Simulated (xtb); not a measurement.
# CH6B2ClN (SMILES BCNBCl): GFN2-xTB, part 2 of 2

xtb 6.7.1. The steps go on from the part before.

## (3) The distorted shape at the same level

Contents of geom.xyz:

```xyz
11

B     -0.62785     1.33912     1.81476
C     -0.72380     0.31076     0.05577
N      0.54122    -0.09503    -0.54098
B      0.88546    -1.34260    -1.00911
Cl     2.47898    -1.56516    -1.65170
H      0.39634     1.66605     2.26873
H     -1.62877     1.62482     2.34120
H     -1.34421    -0.58463     0.15429
H     -1.26579     0.94514    -0.66495
H      1.21558     0.65762    -0.56510
H      0.13927    -2.24416    -0.98515
```

Run with:

```
$ xtb geom.xyz -c 0 --uhf 0 --grad | tee xtb.out
```

Log:

```text
* xtb version 6.7.1
   ID    Z sym.   atoms
    1    5 B      1, 4
    2    6 C      2
    3    7 N      3
    4   17 Cl     5
    5    1 H      6-11

           -------------------------------------------------
          |                Calculation Setup                |
           -------------------------------------------------

          program call               : xtb geom.xyz -c 0 --uhf 0 --grad
          coordinate file            : geom.xyz
          omp threads                :                     1

molecular fragmentation (1/2 indicates fragments):
11111121211
# atoms in fragment 1/2:     9     2
 fragment masses (1/2) :       87.12        2.02
CMA distance (Bohr)    :   6.533
constraining FC (au)   :  0.0500

           -------------------------------------------------
          |                 G F N 2 - x T B                 |
           -------------------------------------------------

      * Hamiltonian:
        H0-scaling (s, p, d)           1.850000    2.230000    2.230000
        zeta-weighting                 0.500000
      * Dispersion:
        s8                             2.700000
        a1                             0.520000
        a2                             5.000000
        s9                             5.000000
      * Repulsion:
        kExp                           1.500000    1.000000
        rExp                           1.000000
      * Coulomb:
        alpha                          2.000000
        third order                    shell-resolved
        anisotropic                    true
        a3                             3.000000
        a5                             4.000000
        cn-shift                       1.200000
        cn-exp                         4.000000
        max-rad                        5.000000

          ...................................................
          :                      SETUP                      :
          :.................................................:
          :  # basis functions                  32          :
          :  # atomic orbitals                  31          :
          :  # shells                           17          :
          :  # electrons                        28          :
          :  max. iterations                   250          :
          :  Hamiltonian                  GFN2-xTB          :
          :  restarted?                      false          :
          :  GBSA solvation                  false          :
          :  PC potential                    false          :
          :  electronic temp.          300.0000000     K    :
          :  accuracy                    1.0000000          :
          :  -> integral cutoff          0.2500000E+02      :
          :  -> integral neglect         0.1000000E-07      :
          :  -> SCF convergence          0.1000000E-05 Eh   :
          :  -> wf. convergence          0.1000000E-03 e    :
          :  Broyden damping             0.4000000          :
          :  net charge                          0          :
          :  unpaired electrons                  0          :
          ...................................................

 iter      E             dE          RMSdq      gap      omega  full diag
   1    -14.9952953 -0.149953E+02  0.102E+01    3.54       0.0  T
   2    -15.1637244 -0.168429E+00  0.744E+00    0.89       1.0  T
   3    -15.1624668  0.125760E-02  0.438E+00    3.74       1.0  T
   4    -15.2633130 -0.100846E+00  0.133E+00    2.15       1.0  T
   5    -15.2712228 -0.790982E-02  0.434E-01    2.56       1.0  T
   6    -15.2713787 -0.155924E-03  0.280E-01    2.40       1.0  T
   7    -15.2716954 -0.316627E-03  0.123E-01    2.44       1.0  T
   8    -15.2717306 -0.352462E-04  0.862E-02    2.44       1.0  T
   9    -15.2717743 -0.437214E-04  0.452E-02    2.43       1.0  T
  10    -15.2717623  0.120038E-04  0.478E-02    2.46       1.0  T
  11    -15.2717761 -0.137247E-04  0.225E-02    2.46       1.3  T
  12    -15.2717826 -0.655125E-05  0.486E-03    2.45       6.2  T
  13    -15.2717829 -0.273011E-06  0.118E-03    2.45      25.6  T
  14    -15.2717829  0.752107E-08  0.118E-03    2.45      25.5  T
  15    -15.2717829 -0.144710E-07  0.356E-04    2.45      84.7  T
  16    -15.2717829 -0.142594E-08  0.508E-05    2.45     593.3  T

   *** convergence criteria satisfied after 16 iterations ***

         #    Occupation            Energy/Eh            Energy/eV
      -------------------------------------------------------------
         1        2.0000           -1.0239357             -27.8627
       ...           ...                  ...                  ...
         8        2.0000           -0.4810516             -13.0901
         9        2.0000           -0.4614996             -12.5580
        10        2.0000           -0.4455944             -12.1252
        11        2.0000           -0.4407462             -11.9933
        12        2.0000           -0.4224380             -11.4951
        13        2.0000           -0.3981712             -10.8348
        14        2.0000           -0.3884969             -10.5715 (HOMO)
        15                         -0.2984914              -8.1224 (LUMO)
        16                         -0.1980207              -5.3884
        17                         -0.1553030              -4.2260
        18                         -0.0215348              -0.5860
        19                          0.0266281               0.7246
       ...                                ...                  ...
        31                          0.5038108              13.7094
      -------------------------------------------------------------
                  HL-Gap            0.0900055 Eh            2.4492 eV
             Fermi-level           -0.3434941 Eh           -9.3470 eV

 SCC (total)                   0 d,  0 h,  0 min,  0.009 sec
 SCC setup                      ...        0 min,  0.000 sec (  1.046%)
 Dispersion                     ...        0 min,  0.000 sec (  0.681%)
 classical contributions        ...        0 min,  0.000 sec (  0.122%)
 integral evaluation            ...        0 min,  0.001 sec ( 11.199%)
 iterations                     ...        0 min,  0.005 sec ( 61.837%)
 molecular gradient             ...        0 min,  0.002 sec ( 23.571%)
 printout                       ...        0 min,  0.000 sec (  1.216%)

         :::::::::::::::::::::::::::::::::::::::::::::::::::::
         ::                     SUMMARY                     ::
         :::::::::::::::::::::::::::::::::::::::::::::::::::::
         :: total energy             -15.143929841835 Eh    ::
         :: gradient norm              0.078868519492 Eh/a0 ::
         :: HOMO-LUMO gap              2.449175616769 eV    ::
         ::.................................................::
         :: SCC energy               -15.271782815562 Eh    ::
         :: -> isotropic ES            0.052853546376 Eh    ::
         :: -> anisotropic ES          0.004059745225 Eh    ::
         :: -> anisotropic XC          0.001617264793 Eh    ::
         :: -> dispersion             -0.005799545816 Eh    ::
         :: repulsion energy           0.127852973726 Eh    ::
         :: add. restraining           0.000000000000 Eh    ::
         :: total charge              -0.000000000000 e     ::
         :::::::::::::::::::::::::::::::::::::::::::::::::::::

           -------------------------------------------------
          |                Property Printout                |
           -------------------------------------------------

    * Orbital Energies and Occupations

         #    Occupation            Energy/Eh            Energy/eV
      -------------------------------------------------------------
         1        2.0000           -1.0239357             -27.8627
         2        2.0000           -0.6339121             -17.2496
         3        2.0000           -0.5874395             -15.9850
         4        2.0000           -0.5490113             -14.9394
         5        2.0000           -0.5215031             -14.1908
         6        2.0000           -0.5159671             -14.0402
         7        2.0000           -0.4914354             -13.3726
         8        2.0000           -0.4810516             -13.0901
         9        2.0000           -0.4614996             -12.5580
        10        2.0000           -0.4455944             -12.1252
        11        2.0000           -0.4407462             -11.9933
        12        2.0000           -0.4224380             -11.4951
        13        2.0000           -0.3981712             -10.8348
        14        2.0000           -0.3884969             -10.5715 (HOMO)
        15                         -0.2984914              -8.1224 (LUMO)
        16                         -0.1980207              -5.3884
        17                         -0.1553030              -4.2260
        18                         -0.0215348              -0.5860
        19                          0.0266281               0.7246
        20                          0.0515024               1.4015
        21                          0.0516129               1.4045
        22                          0.0618697               1.6836
        23                          0.0646811               1.7601
        24                          0.1289167               3.5080
        25                          0.1725932               4.6965
       ...                                ...                  ...
        31                          0.5038108              13.7094
      -------------------------------------------------------------
                  HL-Gap            0.0900055 Eh            2.4492 eV
             Fermi-level           -0.3434941 Eh           -9.3470 eV

     #   Z          covCN         q      C6AA      α(0)
     1   5          2.309     0.241    27.149    10.181
     2   6          3.186    -0.073    29.321     8.835
     3   7          2.635    -0.230    26.030     7.577
     4   5          2.605     0.332    17.052     7.003
     5  17          0.850    -0.311   109.055    15.976
     6   1          0.940    -0.061     4.377     3.271
     7   1          0.940    -0.061     4.370     3.268
     8   1          0.924     0.044     2.398     2.422
     9   1          0.923     0.039     2.463     2.454
    10   1          0.860     0.171     1.267     1.764
    11   1          0.939    -0.090     5.227     3.575

 Mol. C6AA /au·bohr⁶  :       1673.655411
 Mol. C8AA /au·bohr⁸  :      46725.358934
 Mol. α(0) /au        :         66.325434

Wiberg/Mayer (AO) data.
largest (>0.10) Wiberg bond orders for each atom

 ---------------------------------------------------------------------------
     #   Z sym  total        # sym  WBO       # sym  WBO       # sym  WBO
 ---------------------------------------------------------------------------
     1   5      2.999 --     7      0.990     6      0.990     2      0.946
     2   6      3.934 --     3      1.023     8      0.974     9      0.964
                             1      0.946
     3   7      3.471 --     4      1.420     2      1.023    10      0.945
     4   5      3.422 --     3      1.420     5      0.988    11      0.962
     5  17      1.070 --     4      0.988
     6   1      0.996 --     1      0.990
     7   1      0.996 --     1      0.990
     8   1      0.998 --     2      0.974
     9   1      0.998 --     2      0.964
    10   1      0.971 --     3      0.945
    11   1      0.992 --     4      0.962
 ---------------------------------------------------------------------------

Topologies differ in total number of bonds
Writing topology from bond orders to xtbtopo.mol

molecular dipole:
                 x           y           z       tot (Debye)
 q only:       -1.015       0.920       0.805
   full:       -1.009       0.956       0.745       4.010
molecular quadrupole (traceless):
                xx          xy          yy          xz          yz          zz
 q only:       -3.614       4.880       1.933       4.652      -2.883       1.681
  q+dip:       -4.822       6.433       2.886       6.124      -2.270       1.936
   full:       -5.370       5.657       3.142       5.999      -4.024       2.229

           -------------------------------------------------
          | TOTAL ENERGY              -15.143929841835 Eh   |
          | GRADIENT NORM               0.078868519492 Eh/α |
          | HOMO-LUMO GAP               2.449175616769 eV   |
           -------------------------------------------------

------------------------------------------------------------------------
------------------------------------------------------------------------
 total:
 * wall-time:     0 d,  0 h,  0 min,  0.019 sec
 *  cpu-time:     0 d,  0 h,  0 min,  0.019 sec
 * ratio c/w:     1.000 speedup
 SCF:
 * wall-time:     0 d,  0 h,  0 min,  0.009 sec
 *  cpu-time:     0 d,  0 h,  0 min,  0.009 sec
 * ratio c/w:     1.000 speedup
```

Standard error:

```text
normal termination of xtb
```

It took 0.034 s on 1 thread of Arm Neoverse N1, shared host.

## (4) What came out

The summary covers parts 1 to 2.

At GFN2-xTB:

```
                                                         quantity          value
                                        first shape: total energy   -15.19149 Eh
                                       first shape: dipole moment         3.74 D
                                         first shape: HOMO energy      -10.70 eV
                                         first shape: LUMO energy       -7.55 eV
                                       first shape: HOMO–LUMO gap        3.15 eV
                                   first shape: dispersion energy  -14.68 kJ/mol
                            first shape: largest force on an atom     0.012 eV/Å
                      first shape: mean polarisability (D4 model)     61.1 bohr³
                                    distorted shape: total energy   -15.14393 Eh
                                   distorted shape: dipole moment         4.01 D
                                     distorted shape: HOMO energy      -10.57 eV
                                     distorted shape: LUMO energy       -8.12 eV
                                   distorted shape: HOMO–LUMO gap        2.45 eV
                               distorted shape: dispersion energy  -15.23 kJ/mol
                        distorted shape: largest force on an atom     3.240 eV/Å
                  distorted shape: mean polarisability (D4 model)     66.3 bohr³
energy change with the B1–C2 bond stretched from 1.569 to 2.040 Å       1.294 eV
```

**Reading.** With the B1–C2 bond stretched from 1.569 to 2.040 Å the energy rises by 1.29 eV (30 kcal/mol).
